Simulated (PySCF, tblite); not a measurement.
**C₆H₁₃BrSi: geometry, infrared bands and NMR shifts**

Wanted: the infrared bands and NMR shifts of C₆H₁₃BrSi (`CC(C)=C[SiH2][C@H](C)Br`), by calculation.

Programs: tblite 0.8.0 and PySCF 2.14.0, with density-fitted response routines of our own. Each step states its level of theory. These are calculated values for one molecule in the gas phase, unless marked as measured. Atoms count from 0, in the outputs and in this text.

**1. The molecule as given**

21 atoms, charge 0, multiplicity 1; geometry from: force field or distance geometry start.

Bonds of the start (Å): C0–C1 1.49, C1–C2 1.49, C1–C3 1.31, C3–Si4 1.83, Si4–C5 1.89, C5–C6 1.50, C5–Br7 1.95, C0–H8 1.09, C0–H9 1.14, C0–H10 1.11, C2–H11 1.11, C2–H12 1.12, C2–H13 1.11, C3–H14 1.10, Si4–H15 1.45, Si4–H16 1.49, C5–H17 1.10, C6–H18 1.11, C6–H19 1.13, C6–H20 1.12.

**2. Optimising the geometry with GFN2-xTB**

What the job is given:

```
{"job": {"kind": "relax", "xc": "GFN2-xTB", "basis": "xTB"}, "charge": 0, "multiplicity": 1}
C     -2.170200    -1.276000     0.551000
C     -1.828000     0.097100     0.090800
C     -2.936900     0.903700    -0.486600
C     -0.639500     0.644900     0.162700
Si     0.868000    -0.143400     0.847700
C      2.268900     0.449600    -0.274600
C      3.476300    -0.431400    -0.175400
Br     2.807800     2.239000     0.269800
H     -1.547600    -2.046400     0.089600
H     -3.232900    -1.497900     0.204400
H     -2.241800    -1.365900     1.650300
H     -3.141000     0.470800    -1.484400
H     -3.854400     0.811200     0.143600
H     -2.574500     1.951900    -0.600900
H     -0.539700     1.678000    -0.207900
H      0.824100    -1.587000     0.933300
H      1.113800     0.484000     2.172100
H      1.886000     0.520700    -1.298900
H      3.909500    -0.639700    -1.180000
H      4.276800     0.138700     0.377800
H      3.266600    -1.385000     0.369800
```

Run with:

```sh
$ OMP_NUM_THREADS=1 python probes_run.py task.json out
```

This one command runs all jobs of the session in turn.

What it wrote:

```text
step      E/eV     max force
  0    -686.77242    2.082
  1    -686.95552    0.784
  2    -687.01822    0.808
  3    -687.05877    0.498
  4    -687.10322    0.368
  5    -687.12977    0.366
  6    -687.15249    0.373
  7    -687.16874    0.232
  8    -687.18088    0.257
  9    -687.18898    0.223
 10    -687.19487    0.149
 11    -687.19933    0.137
 12    -687.20307    0.154
 13    -687.20631    0.128
 14    -687.20924    0.105
 15    -687.21204    0.124
 16    -687.21471    0.145
 17    -687.21714    0.155
 18    -687.21932    0.124
 19    -687.22143    0.108
 20    -687.22391    0.158
 21    -687.22715    0.165
 22    -687.23081    0.173
 23    -687.23440    0.148
 24    -687.23807    0.153
 25    -687.24203    0.141
 26    -687.24689    0.179
 27    -687.25354    0.191
 28    -687.26152    0.174
 29    -687.26911    0.227
 30    -687.27556    0.228
 31    -687.27859    0.316
 32    -687.28557    0.214
 33    -687.29054    0.152
 34    -687.29789    0.170
 35    -687.30285    0.176
 36    -687.31025    0.188
 37    -687.31600    0.139
 38    -687.32045    0.118
 39    -687.32399    0.126
 40    -687.32644    0.180
 41    -687.33021    0.161
 42    -687.33392    0.122
 43    -687.33720    0.120
 44    -687.33938    0.111
 45    -687.34179    0.100
 46    -687.34371    0.075
 47    -687.34497    0.078
 48    -687.34581    0.072
 49    -687.34659    0.067
 50    -687.34732    0.072
 51    -687.34803    0.081
 52    -687.34869    0.067
 53    -687.34936    0.084
 54    -687.35010    0.090
 55    -687.35083    0.072
 56    -687.35144    0.076
 57    -687.35191    0.054
 58    -687.35240    0.074
 59    -687.35299    0.087
 60    -687.35362    0.070
 61    -687.35415    0.053
 62    -687.35452    0.041
 63    -687.35482    0.043
 64    -687.35512    0.048
 65    -687.35547    0.053
 66    -687.35586    0.053
 67    -687.35619    0.036
 68    -687.35646    0.033
 69    -687.35670    0.032
 70    -687.35696    0.045
 71    -687.35722    0.040
 72    -687.35746    0.034
 73    -687.35764    0.034
 74    -687.35780    0.030
 75    -687.35795    0.027
 76    -687.35813    0.039
 77    -687.35835    0.041
 78    -687.35860    0.035
 79    -687.35887    0.041
 80    -687.35911    0.039
 81    -687.35936    0.036
 82    -687.35968    0.042
 83    -687.36017    0.066
 84    -687.36083    0.073
 85    -687.36162    0.078
 86    -687.36249    0.090
 87    -687.36359    0.084
 88    -687.36518    0.104
 89    -687.36715    0.101
 90    -687.36888    0.075
 91    -687.37004    0.067
 92    -687.37096    0.075
 93    -687.37175    0.126
 94    -687.37318    0.086
 95    -687.37495    0.061
 96    -687.37599    0.083
 97    -687.37678    0.085
 98    -687.37799    0.088
 99    -687.37933    0.073
100    -687.38064    0.075
101    -687.38164    0.084
102    -687.38244    0.089
103    -687.38340    0.063
104    -687.38410    0.053
105    -687.38459    0.051
106    -687.38519    0.065
107    -687.38582    0.046
108    -687.38636    0.042
109    -687.38684    0.049
110    -687.38734    0.056
111    -687.38790    0.075
112    -687.38846    0.119
113    -687.38901    0.042
114    -687.38931    0.038
115    -687.38947    0.037
116    -687.38987    0.038
117    -687.39029    0.049
118    -687.39084    0.052
119    -687.39140    0.048
120    -687.39201    0.051
121    -687.39264    0.054
122    -687.39327    0.056
123    -687.39379    0.049
124    -687.39418    0.041
125    -687.39457    0.041
126    -687.39502    0.053
127    -687.39552    0.054
128    -687.39603    0.051
129    -687.39656    0.051
130    -687.39708    0.057
131    -687.39769    0.063
132    -687.39848    0.081
133    -687.39937    0.076
134    -687.40018    0.071
135    -687.40077    0.053
136    -687.40109    0.036
137    -687.40135    0.033
138    -687.40155    0.030
139    -687.40174    0.026
140    -687.40187    0.025
141    -687.40209    0.031
142    -687.40229    0.031
143    -687.40251    0.032
144    -687.40275    0.034
145    -687.40307    0.039
146    -687.40344    0.041
147    -687.40375    0.044
148    -687.40395    0.034
149    -687.40410    0.033
150    -687.40426    0.028
151    -687.40447    0.029
152    -687.40474    0.032
153    -687.40502    0.034
154    -687.40529    0.034
155    -687.40554    0.035
156    -687.40587    0.038
157    -687.40624    0.055
158    -687.40666    0.049
159    -687.40707    0.060
160    -687.40756    0.049
161    -687.40805    0.034
162    -687.40845    0.043
163    -687.40869    0.036
164    -687.40887    0.039
165    -687.40905    0.034
166    -687.40929    0.040
167    -687.40952    0.042
168    -687.40984    0.037
169    -687.40999    0.037
170    -687.41028    0.034
171    -687.41042    0.032
172    -687.41055    0.027
173    -687.41063    0.018
174    -687.41071    0.019
175    -687.41078    0.017
176    -687.41085    0.013
177    -687.41090    0.013
178    -687.41093    0.015
179    -687.41097    0.016
180    -687.41104    0.024
181    -687.41114    0.029
182    -687.41127    0.026
183    -687.41137    0.017
184    -687.41143    0.015
185    -687.41147    0.011
186    -687.41149    0.011
187    -687.41152    0.010
```

The steps of the relaxation: (not every step is listed)

| step | energy from step 0 (eV) | largest force (eV/Å) |
| --- | --- | --- |
| 0 | 0.0000 | 2.0825 |
| 1 | -0.1831 | 0.7839 |
| 2 | -0.2458 | 0.8078 |
| 3 | -0.2863 | 0.4977 |
| 4 | -0.3308 | 0.3683 |
| 5 | -0.3573 | 0.3656 |
| 6 | -0.3801 | 0.3732 |
| 7 | -0.3963 | 0.2315 |
| 8 | -0.4085 | 0.2568 |
| 25 | -0.4696 | 0.1411 |
| 42 | -0.5615 | 0.1217 |
| 59 | -0.5806 | 0.0869 |
| 76 | -0.5857 | 0.0393 |
| 93 | -0.5993 | 0.1264 |
| 110 | -0.6149 | 0.0561 |
| 127 | -0.6231 | 0.0536 |
| 144 | -0.6303 | 0.0340 |
| 161 | -0.6356 | 0.0340 |
| 178 | -0.6385 | 0.0146 |
| 182 | -0.6388 | 0.0260 |
| 183 | -0.6390 | 0.0175 |
| 184 | -0.6390 | 0.0146 |
| 185 | -0.6390 | 0.0114 |
| 186 | -0.6391 | 0.0114 |
| 187 | -0.6391 | 0.0098 |

Distances of close pairs at the start and the end, largest changes first:

| bond | before (Å) | after (Å) | change (Å) |
| --- | --- | --- | --- |
| C0–H9 | 1.140 | 1.090 | -0.050 |
| C6–H19 | 1.128 | 1.089 | -0.039 |
| C3–Si4 | 1.834 | 1.870 | +0.036 |
| C5–Br7 | 1.946 | 1.978 | +0.032 |
| C6–H20 | 1.118 | 1.089 | -0.029 |
| C2–H13 | 1.115 | 1.087 | -0.028 |
| C2–H12 | 1.117 | 1.089 | -0.028 |
| Si4–H15 | 1.447 | 1.472 | +0.025 |

The final coordinates are the input of the step that follows.

**3. Vibrational analysis with GFN2-xTB**

What the job is given:

```
{"job": {"kind": "ir", "xc": "GFN2-xTB", "basis": "xTB"}, "charge": 0, "multiplicity": 1}
C     -2.318136    -1.050880     0.880303
C     -1.909321     0.141081     0.075886
C     -3.053082     0.961065    -0.439722
C     -0.639108     0.458121    -0.171738
Si     0.865765    -0.480137     0.420585
C      2.390238     0.381566    -0.354878
C      3.708262    -0.270416    -0.005072
Br     2.390079     2.245077     0.308649
H     -1.457365    -1.621650     1.213492
H     -2.963868    -1.698371     0.287384
H     -2.886990    -0.732578     1.753593
H     -3.665926     0.365677    -1.116632
H     -3.690031     1.277743     0.385390
H     -2.703474     1.842614    -0.970139
H     -0.457369     1.352221    -0.758337
H      0.916140    -1.876801    -0.041084
H      1.056014    -0.431224     1.874970
H      2.298119     0.487745    -1.436267
H      4.553365     0.276584    -0.423151
H      3.835735    -0.326344     1.074671
H      3.722032    -1.284151    -0.403671
```

What it wrote:

```text
mode    cm-1     km/mol
  1      32.4      0.35
  2      40.0      1.39
  3      69.5      0.33
  4      73.8      0.12
  5     122.4      2.50
  6     139.9      0.26
  7     181.8      0.02
  8     207.4      2.46
  9     232.4      0.39
 10     261.0      3.50
 11     306.1      5.29
 12     376.2      2.23
 13     433.8     12.72
 14     444.5      1.67
 15     466.8     11.97
 16     531.3     74.76
 17     629.4     13.23
 18     705.7     30.60
 19     724.3    367.71
 20     770.9     77.25
 21     790.8     34.73
 22     792.5    158.28
 23     915.4     12.22
 24     971.1      0.24
 25     981.5      1.82
 26     992.8      8.69
 27    1040.9     14.56
 28    1070.1      6.62
 29    1077.5     10.18
 30    1104.5      6.70
 31    1173.6     26.17
 32    1179.6      8.43
 33    1268.4     16.08
 34    1320.2     12.80
 35    1397.7     16.05
 36    1407.2     10.61
 37    1417.6      8.55
 38    1471.9      0.84
 39    1473.9      2.62
 40    1482.5     23.11
 41    1484.6      6.93
 42    1493.5      5.03
 43    1502.1      3.08
 44    1687.7    192.63
 45    2197.5    399.36
 46    2239.6    193.51
 47    2960.5     19.74
 48    2996.9      0.71
 49    3000.0     40.53
 50    3004.2     31.49
 51    3010.7      4.52
 52    3013.6     28.87
 53    3017.3     51.57
 54    3020.5     33.50
 55    3026.5     15.88
 56    3050.2     30.76
 57    3066.9     35.37
```

Which atoms move in the most intense modes:

| cm⁻¹ | km/mol | atoms |
| --- | --- | --- |
| 531 | 74.8 | C5 29 %, H15 23 %, H16 20 % |
| 724 | 367.7 | H15 40 %, H16 36 %, Si4 16 % |
| 771 | 77.2 | H16 25 %, C3 24 %, H15 24 % |
| 792 | 158.3 | H16 23 %, C3 23 %, H15 20 %, Si4 12 % |
| 1688 | 192.6 | C1 56 %, C3 39 % |
| 2198 | 399.4 | H15 93 % |
| 2240 | 193.5 | H16 93 % |
| 3017 | 51.6 | H12 47 %, H11 17 %, H10 17 %, H9 14 % |

**4. NMR shieldings: PBE0/pcSseg-1**

Same as in step 3 but for these lines:

```diff
@@ -1,2 +1,2 @@
-{"job": {"kind": "ir", "xc": "GFN2-xTB", "basis": "xTB"}, "charge": 0, "multiplicity": 1}
+{"job": {"kind": "nmr", "xc": "PBE0", "basis": "pcSseg-1"}, "charge": 0, "multiplicity": 1}
 C     -2.318136    -1.050880     0.880303
```

Level: GIAO PBE0/pcSseg-1 NMR shielding, non-relativistic, gas phase.

What it wrote:

```text
coarse grid: 76960 points
cycle   1  E = -3099.0153156439  dE = -6.146e-01  |g| = 8.017e-01  |ddm| = 4.084e+00
cycle   2  E = -3099.0156448239  dE = -3.292e-04  |g| = 5.584e-01  |ddm| = 8.745e-01
cycle   3  E = -3099.0710431239  dE = -5.540e-02  |g| = 1.487e-01  |ddm| = 6.052e-01
cycle   4  E = -3099.0760939067  dE = -5.051e-03  |g| = 5.378e-02  |ddm| = 1.780e-01
cycle   5  E = -3099.0767735511  dE = -6.796e-04  |g| = 1.426e-02  |ddm| = 5.847e-02
cycle   6  E = -3099.0768239863  dE = -5.044e-05  |g| = 2.394e-03  |ddm| = 1.477e-02
cycle   7  E = -3099.0768252432  dE = -1.257e-06  |g| = 7.525e-04  |ddm| = 2.885e-03
final grid: 162088 points
cycle   8  E = -3099.0768628447  dE = -6.633e-09  |g| = 8.504e-04  |ddm| = 2.486e-03
cycle   9  E = -3099.0768627563  dE =  8.841e-08  |g| = 1.037e-03  |ddm| = 1.715e-03
cycle  10  E = -3099.0768630191  dE = -2.628e-07  |g| = 1.049e-04  |ddm| = 9.783e-04
cycle  11  E = -3099.0768630217  dE = -2.602e-09  |g| = 1.660e-05  |ddm| = 1.042e-04
cycle  12  E = -3099.0768630218  dE = -6.730e-11  |g| = 5.219e-06  |ddm| = 2.039e-05
converged SCF energy = -3099.0768630218

GIAO shielding tensors (ppm)
atom      isotropic    diamagn.    paramagn.     s11        s22        s33       span
  0 C      159.088     250.024     -90.936    145.516    147.617    184.130     38.614
  1 C       21.211     260.524    -239.313   -109.867     14.081    159.418    269.285
  2 C      156.045     246.409     -90.365    135.609    144.966    187.560     51.951
  3 C       64.315     263.343    -199.028    -31.725     88.152    136.518    168.243
  4 Si     394.574     882.521    -487.947    358.259    377.115    448.350     90.091
  5 C      141.909     252.711    -110.801    105.650    140.234    179.844     74.194
  6 C      161.377     244.531     -83.154    140.828    156.892    186.412     45.584
  7 Br    2204.186    3124.078    -919.893   1706.514   1951.761   2954.282   1247.768
  8 H       29.954      32.843      -2.889     24.946     31.193     33.723      8.778
  9 H       29.821      29.700       0.122     26.369     27.936     35.158      8.789
 10 H       29.776      29.539       0.238     26.608     27.767     34.954      8.345
 11 H       29.749      28.112       1.636     26.374     27.798     35.074      8.700
 12 H       29.790      27.907       1.883     26.398     28.086     34.886      8.487
 13 H       29.696      30.121      -0.425     25.506     29.670     33.912      8.406
 14 H       26.058      35.377      -9.319     22.686     22.910     32.579      9.893
 15 H       27.049      31.767      -4.719     22.621     26.634     31.893      9.272
 16 H       27.347      31.063      -3.717     23.786     27.242     31.011      7.225
 17 H       28.148      33.004      -4.856     23.437     26.435     34.571     11.134
 18 H       29.623      27.427       2.195     24.561     27.772     36.535     11.974
 19 H       30.041      28.522       1.519     26.496     28.149     35.477      8.982
 20 H       30.149      28.273       1.876     24.725     27.484     38.236     13.511
```

It took 63 s on 1 thread of Arm Neoverse V2, shared host; peak memory 1 GiB.

The references, computed at this level on geometries of the same kind, shield at (ppm): 1H TMS 31.72, 13C TMS 186.9, 29Si TMS 349.2, 79Br HBr 2622. Their shielding less the atom's gives the shift. The references are single molecules in the gas phase. Atoms listed in one row are averaged.

| atoms | environment | σ (ppm) | δ (ppm) | δ scaled to CDCl3 |
| --- | --- | --- | --- | --- |
| C1 | fully substituted alkene carbon | 21.2 | 165.7 | 159.8 |
| C3 | alkene CH | 64.3 | 122.6 | 117.8 |
| C5 | sp3 CH bonded to Br and Si | 141.9 | 45.0 | 27.2 |
| C2 | allylic methyl carbon | 156.0 | 30.9 | 28.2 |
| C0 | allylic methyl carbon | 159.1 | 27.8 | 25.3 |
| C6 | methyl carbon | 161.4 | 25.5 | 23.0 |
| H14 | hydrogen on an alkene CH | 26.06 | 5.66 | 5.44 |
| H15 | hydrogen on a silicon bonded to 2 C | 27.05 | 4.67 | – |
| H16 | hydrogen on a silicon bonded to 2 C | 27.35 | 4.37 | – |
| H17 | hydrogen on an sp3 CH bonded to Br and Si | 28.15 | 3.57 | 3.47 |
| H11, H12, H13 | hydrogen on an allylic methyl carbon | 29.74 | 1.97 | 1.96 |
| H8, H9, H10 | hydrogen on an allylic methyl carbon | 29.85 | 1.87 | 1.86 |
| H18, H19, H20 | hydrogen on a methyl carbon | 29.94 | 1.78 | 1.78 |
| Si4 | silicon bonded to 2 C, 2 H | 394.6 | -45.4 | – |
| Br7 | bromine bonded to C | 2204 | 418 | – |

The scaled column applies a straight-line fit of computed shieldings to shifts measured in CDCl3, with any fitted terms for Cl, Br or S neighbours (root-mean-square error 0.16 ppm for H, 1.9 ppm for C).

Charges from the same density, by scheme (e):

| atoms | Mulliken | IAO | Hirshfeld | ESP fit |
| --- | --- | --- | --- | --- |
| C0 | -0.18 | -0.42 | -0.11 | -0.59 |
| C1 | -0.43 | 0.07 | 0.03 | 0.55 |
| C2 | -0.15 | -0.43 | -0.12 | -0.62 |
| C3 | -0.31 | -0.47 | -0.17 | -0.68 |
| Si4 | 0.73 | 0.74 | 0.31 | 0.51 |
| C5 | -0.55 | -0.38 | -0.08 | -0.21 |
| C6 | -0.20 | -0.41 | -0.13 | -0.46 |
| Br7 | -0.17 | -0.09 | -0.05 | -0.12 |

Mayer bond orders: C0–C1 1.07, C1–C2 1.06, C1–C3 1.90, C3–Si4 0.91, Si4–C5 0.81, C5–C6 1.03, C5–Br7 0.98.

The fields below are evaluated on a grid from the run's orbitals.

Frontier orbitals at PBE0/pcSseg-1, with the share of their density that lies nearest to each atom:

| orbital | energy (eV) | lies on |
| --- | --- | --- |
| HOMO | -7.24 | C3 36 %; C1 27 %; Br7 10 % |
| LUMO | -0.22 | C1 21 %; C3 16 %; Br7 14 % |

ELF in a plane through or near 11 of the atoms.

Ten even steps from ' ' (0.00) to '@' (1.00):
```
                                                        
                                                        
                                                        
                              ..++::                    
                              ##@@%%..                  
                    ..::--..  @@@@@@==--::              
            ..      ::==++::  ##@@@@--**==              
          ::++==..  ..........  ++++--++--              
        ..--##**--..--::%%..++..--%%%%--..              
      ..==++::--****%%..##--@@==++--##..                
      ##@@@@****@@::@@%%::@@**--%%--****====..          
      %%@@@@%%****--****::**==..##++@@::++##::          
      **@@@@==..==++==::  ++@@%%--..**::--##::          
        ::..  ..::--::..  ##@@@@::..@@@@##::            
              ::--====--  --@@@@  ::@@@@%%..            
              --++++++==    ::::  ::@@@@%%              
              ::==++==--            ##%%--              
                ..::..                                  
                                                        
                                                        
```
The map spans 14.3 Å across and 9.4 Å up, centred on the molecule. Atoms in the plane (x, y in Å): C0 (2.3, 1.3), C1 (1.9, -0.1), C2 (3.1, -1.1), C3 (0.6, -0.5), Si4 (-0.9, 0.6), C5 (-2.4, -0.6), C6 (-3.7, 0.1), H8 (1.4, 2.0), H13 (2.7, -2.1), H14 (0.5, -1.6), H18 (-4.6, -0.6).

On the surface of density 0.002 e/bohr³ the electrostatic potential runs from -0.84 V near Br7 to 0.82 V near H17.

**5. What came out**

```
                                                              quantity                                         value
                             strongest single infrared mode (GFN2-xTB)                         2198 cm⁻¹, 399 km/mol
                                          zero-point energy (GFN2-xTB)                                105.6 kcal/mol
                                13C shifts against TMS (PBE0/pcSseg-1)      165.7, 122.6, 45.0, 30.9, 27.8, 25.5 ppm
1H shifts against TMS (PBE0/pcSseg-1, means over atoms taken as alike)  5.66, 4.67, 4.37, 3.57, 1.97, 1.87, 1.78 ppm
                               29Si shifts against TMS (PBE0/pcSseg-1)                                     -45.4 ppm
                               79Br shifts against HBr (PBE0/pcSseg-1)                                       418 ppm
                                 surface potential, least and greatest                            -0.84 V and 0.82 V
```

The optimisation took 187 steps and gained 0.639 eV; among the close pairs (by a distance rule), C0–H9 changed most, from 1.140 to 1.090 Å. All 57 modes are real, so the xTB geometry is a minimum. The strongest single mode, at 2198 cm⁻¹, moves mainly H15. GFN2-xTB is a fitted tight-binding method: band positions and strengths are rough. Its intensities can rank the bands wrongly. C5 stands next to heavy halogen, whose spin-orbit shielding this run leaves out, so the computed shift lies too far downfield, most of all for carbon beside Br or I. H14 (hydrogen on an alkene CH) lies farthest downfield among hydrogen, at 5.66 ppm; olefinic region. At PBE0/pcSseg-1: Shielding is most anisotropic at Br7 (span 1248 ppm, paramagnetic term -920 ppm). Spin-orbit coupling is left out, which matters for shieldings and couplings at and beside the heavy atoms.
